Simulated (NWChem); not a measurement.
Molecule: hexafluorobenzene (C6F6); SMILES c1(c(c(F)c(c(c1F)F)F)F)F

Computed with NWChem. Coordinates come from a B3LYP/6-31G* (spherical d) optimisation. Not confirmed as a minimum by frequencies. B3LYP is NWChem's, with the RPA form of VWN correlation. Level: B3LYP/def2-SVP with COSMO at NWChem's default radii, gas-phase geometry; rows give the dielectric constant.

| dielectric constant | electrostatic solvation energy (kcal/mol) |
|---|---|
| 2.0 | [?] |
| 7.6 | -2.2 |
| 20.7 | -2.4 |
| 25.0 | -2.5 |
| 78.4 | -2.5 |

### Question
Fill in the missing entries.

### Answer

- 2.0, electrostatic solvation energy (kcal/mol): -1.2
